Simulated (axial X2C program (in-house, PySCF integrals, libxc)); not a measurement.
# FrP⁺: EOM-IP-CCSD levels

Aim: EOM-IP-CCSD levels of FrP⁺, with spin–orbit coupling in the Hamiltonian from the start.

The runs use an in-house X2C program for linear molecules on PySCF integrals; two-component X2C with atomic mean-field terms, Fr dyall-cv3z, P dyall-v3z.

All values are calculated.

**1. Set-up**

task.json

```json
{
 "zs": [
  87,
  15
 ],
 "q": 1,
 "bas": [
  "dyall-cv3z",
  "dyall-v3z"
 ],
 "r0": 3.2,
 "eom": "ip",
 "rq": 0,
 "thr": -2.0,
 "nmax": 95,
 "grid": [
  1,
  0.96,
  1.045,
  0.92,
  1.09,
  1.15
 ]
}
```

Keys: zs atomic numbers; q charge; bas basis sets; r0 starting distance in Å; eom kind of EOM run; thr threshold in hartree for freezing inner shells (an s shell follows its p shell); nmax most natural virtual spinors; grid distances as factors.

Started as:

```bash
python soeom.py task.json out
```

Nuclei are Gaussian, cores are contracted, and the Gaunt term is on.

**2. EOM-IP-CCSD at 3.330 Å**

Reference: the closed shell FrP; 14 electrons correlated, 92 virtual spinors; roots sought by Ω: 1/2: 4, 3/2: 3, 5/2: 1.

Output:

```text
two-component X2C + atomic mean field  HF
basis functions 227  fitting functions 1218  grid points 5085
iter        total energy     max residual
   1     -24615.425845603     1.23e+00
   2     -24615.460029123     1.11e-02
   3     -24615.460782389     1.95e-02
   4     -24615.460894417     3.87e-03
   5     -24615.460914160     1.99e-03
   6     -24615.460917802     9.35e-04
   7     -24615.460918193     6.23e-05
   8     -24615.460918216     4.25e-05
   9     -24615.460918218     9.46e-06
  10     -24615.460918218     3.17e-06
  11     -24615.460918218     9.84e-07
converged
one-electron -33931.28427831  Coulomb 9588.55405141  exact exchange -455.09016600  xc functional 0.00000000  nuclear repulsion 207.38025833  atomic mean-field constant -25.02078365
correlated 14  virtual 266  natural virtual 92  E(MP2) -0.268890286  MP2 remainder -0.012692501
iter   CCSD correlation   residual
   1     -0.284306813   1.54e-01
   2     -0.296196290   9.15e-02
   3     -0.299331291   6.01e-02
   4     -0.301028677   4.03e-02
   5     -0.301852902   2.03e-02
   6     -0.302137049   9.17e-03
   7     -0.302263730   4.91e-03
   8     -0.302286053   2.80e-03
   9     -0.302284359   1.15e-03
  10     -0.302296943   3.56e-04
  11     -0.302300463   1.46e-04
  12     -0.302301922   6.54e-05
  13     -0.302302195   3.23e-05
  14     -0.302302404   1.96e-05
  15     -0.302302569   1.20e-05
  16     -0.302302726   8.43e-06
  17     -0.302302835   5.71e-06
  18     -0.302302843   2.90e-06
(T) -0.014117442  T1 0.0146  D1 0.0264  max T2 0.329
EOM-IP-CCSD roots
2*Omega      energy/Eh   energy/eV  one-particle weight
    1       0.20578290      5.5996      0.879
    1       0.23473205      6.3874      0.937
    1       0.30386008      8.2685      0.043
    1       0.49859676     13.5675      0.700
    3       0.25599296      6.9659      0.000
    3       0.30763842      8.3713      0.000
    3       0.31475968      8.5650      0.000
    5       0.30639346      8.3374      0.000
```

T1 in the output is the amplitude norm over the root of the electron number; divide by √2 for the Lee–Taylor value.

```
  Ω  vertical IE (eV)  above lowest (cm⁻¹)              spinor  weight
1/2             5.600                    0  84% P pσ, 6% Fr sσ    0.88
1/2             6.387                 6350            92% P pπ    0.94
1/2            13.568                64270  80% P sσ, 9% Fr pσ    0.70
```

Run time: 12 s. Hardware: 1 thread of Arm Neoverse V1, shared host; peak memory 0.94 GiB.

**3. EOM-IP-CCSD at 3.197 Å**

```
  Ω  vertical IE (eV)  above lowest (cm⁻¹)               spinor  weight
1/2             5.674                    0             84% P pσ    0.88
1/2             6.518                 6800             91% P pπ    0.94
1/2            13.600                63930  73% P sσ, 13% Fr pσ    0.72
```

It took 13 s on 1 thread of Arm Neoverse V1, shared host; peak memory 0.96 GiB.

**4. EOM-IP-CCSD at 3.480 Å**

```
  Ω  vertical IE (eV)  above lowest (cm⁻¹)              spinor  weight
1/2             5.501                    0  85% P pσ, 6% Fr sσ    0.88
1/2             6.257                 6090            93% P pπ    0.94
1/2            13.495                64480  85% P sσ, 7% Fr pσ    0.69
```

It took 13 s on 1 thread of Arm Neoverse V1, shared host; peak memory 0.97 GiB.

**5. EOM-IP-CCSD at 3.064 Å**

```
  Ω  vertical IE (eV)  above lowest (cm⁻¹)                         spinor  weight
1/2             5.730                    0             82% P pσ, 6% Fr dσ    0.88
1/2             6.664                 7530             89% P pπ, 7% Fr dπ    0.94
1/2            13.587                63370  65% P sσ, 18% Fr pσ, 6% Fr dσ    0.74
```

It took 13 s on 1 thread of Arm Neoverse V1, shared host; peak memory 0.98 GiB.

**6. EOM-IP-CCSD at 3.630 Å**

```
  Ω  vertical IE (eV)  above lowest (cm⁻¹)              spinor  weight
1/2             5.393                    0  85% P pσ, 6% Fr sσ    0.87
1/2             6.139                 6020            94% P pπ    0.93
1/2            13.404                64610            88% P sσ    0.68
```

It took 13 s on 1 thread of Arm Neoverse V1, shared host; peak memory 0.98 GiB.

**7. EOM-IP-CCSD at 3.829 Å**

```
  Ω  vertical IE (eV)  above lowest (cm⁻¹)              spinor  weight
1/2             5.242                    0  86% P pσ, 7% Fr sσ    0.87
1/2             5.999                 6100            95% P pπ    0.93
1/2            13.273                64770            90% P sσ    0.68
```

Wall time 12 s (1 thread of Arm Neoverse V1, shared host); peak memory 1 GiB.

**8. Curves of the states**

Energies in eV from the lowest point of the lowest state; states are followed by energy order within each Ω.

```
R (Å)  (1)Ω=1/2  (2)Ω=1/2  (4)Ω=1/2
3.064    0.4298    1.3636    8.2865
3.197    0.2647    1.1082    8.1910
3.330    0.1541    0.9419    8.1220
3.480    0.0752    0.8306    8.0691
3.630    0.0290    0.7749    8.0396
3.829    0.0000    0.7566    8.0307
```

**9. Results**

```
                     quantity                            value
       lowest root at 3.330 Å                Ω = 1/2, 5.600 eV
next root led by one particle  Ω = 1/2, about 6350 cm⁻¹ higher
          T1 of the reference                            0.010
```

**Reading.** Removing an electron from the reference determinant of FrP costs 5.60 eV and empties a spinor of 84% P pσ, 6% Fr sσ. The closed-shell reference lies 0.93 eV above the lowest determinant found, so these energies count from an excited configuration. Errors of 0.1 to 0.3 eV are usual at this size, and roots led by higher excitations are left out, so the list is incomplete, and low states of that kind can be missing. T1 or the largest double amplitude of the reference is raised, which lowers the reliability.
